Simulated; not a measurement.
# SrBe8C4: a trial structure relaxed, part 3 of 4

The task: take a trial cell of SrBe8C4 to zero force and stress.

DFT PBE, scalar-relativistic, plane waves, PAW. The steps go on from the part before.

## 5. Spin check on a coarse mesh

input.yaml reads:

```yaml
crystal:
  lattice:
    - [5.0166894733, 0.0, 0.0]
    - [-2.5083447367, 4.3445805268, 0.0]
    - [0.0, 0.0, 9.714958834]
  atoms:
    - { symbol: Sr, position: [0.0, 0.0, 0.5] }
    - { symbol: Be, position: [0.9963723131, 0.4981861565, 0.7494058512] }
    - { symbol: Be, position: [0.5018138435, 0.4981861565, 0.7494058512] }
    - { symbol: Be, position: [0.5018138435, 0.0036276869, 0.7494058512] }
    - { symbol: Be, position: [0.3333333333, 0.6666666667, 0.5] }
    - { symbol: Be, position: [0.6666666667, 0.3333333333, 0.0] }
    - { symbol: Be, position: [0.5018138435, 0.0036276869, 0.2505941488] }
    - { symbol: Be, position: [0.5018138435, 0.4981861565, 0.2505941488] }
    - { symbol: Be, position: [0.9963723131, 0.4981861565, 0.2505941488] }
    - { symbol: C, position: [0.3333333333, 0.6666666667, 0.6677951568], spin: 1.0 }
    - { symbol: C, position: [0.6666666667, 0.3333333333, 0.1680521437], spin: 1.0 }
    - { symbol: C, position: [0.6666666667, 0.3333333333, 0.8319478563], spin: 1.0 }
    - { symbol: C, position: [0.3333333333, 0.6666666667, 0.3322048432], spin: 1.0 }
basis:
  ecutwfc: 420
kpoints:
  mp_grid: { grid: [6, 6, 2] }
hamiltonian:
  xc: pbe
scf:
  occupations: { method: gaussian, width: 0.1 }
  lower_state_search: "off"
output:
  forces: true
  stress: true
  eigenvalues: true
  populations: true
magnetization:
  spin_polarized: true
```

Started as:

```console
$ dft run input.yaml --threads 1 --pin off --max-ram 2560MiB --backend cpu --events-out ev --progress --plain --runs-dir out
```

Log, cut to the lines that bear on the results:

```text
[...]
SCF converged after 18 iterations
Magnetization: -0.0000 μB (21.0000 up, 21.0000 down)
Absolute magnetization: 0.0001 μB (∫|ρ↑−ρ↓|, with the PAW one-centre terms)
Spin contamination: 0.0000 ħ² per cell (⟨S²⟩ above its minimum at these occupations)
[...]
Free energy (F): -5285.992598 eV
[...]
E sigma→0 (E₀):  -5285.989129 eV
Entropy (-TS):   -0.006937 eV (-0.534 meV/atom)
Fermi energy:    4.369319 eV
[...]
     0     Sr      8.4869    -0.0000
     1     Be      0.6169     0.0000
     2     Be      0.6169     0.0000
     3     Be      0.6169     0.0000
     4     Be      0.6315     0.0000
     5     Be      0.5721     0.0000
     6     Be      0.6169     0.0000
     7     Be      0.6169     0.0000
     8     Be      0.6169     0.0000
     9      C      6.3184    -0.0000
    10      C      6.3572    -0.0000
    11      C      6.3572    -0.0000
    12      C      6.3184    -0.0000
  spilling = 0.077542 (of n_electrons = 42.000000)
```

Run time: 32 s. Hardware: 1 thread of Arm Neoverse V2, shared host; peak memory 0.48 GiB.

Per atom:

```
atom  Löwdin electrons
 Sr1              8.49
 Be2              0.62
 Be3              0.62
 Be4              0.62
 Be5              0.63
 Be6              0.57
 Be7              0.62
 Be8              0.62
 Be9              0.62
 C10              6.32
 C11              6.36
 C12              6.36
 C13              6.32
```

The Löwdin counts miss 3.26 of the 42 electrons, which the atomic orbitals do not span, so they are no charges.

The same cell is solved with trial moments on C. The largest site moment that stays is 0.00 μB and the cell's total 0.00 μB. The workflow keeps spin only above 0.25 μB on a site, so the next run goes without spin.

[end of part 3 of 4]
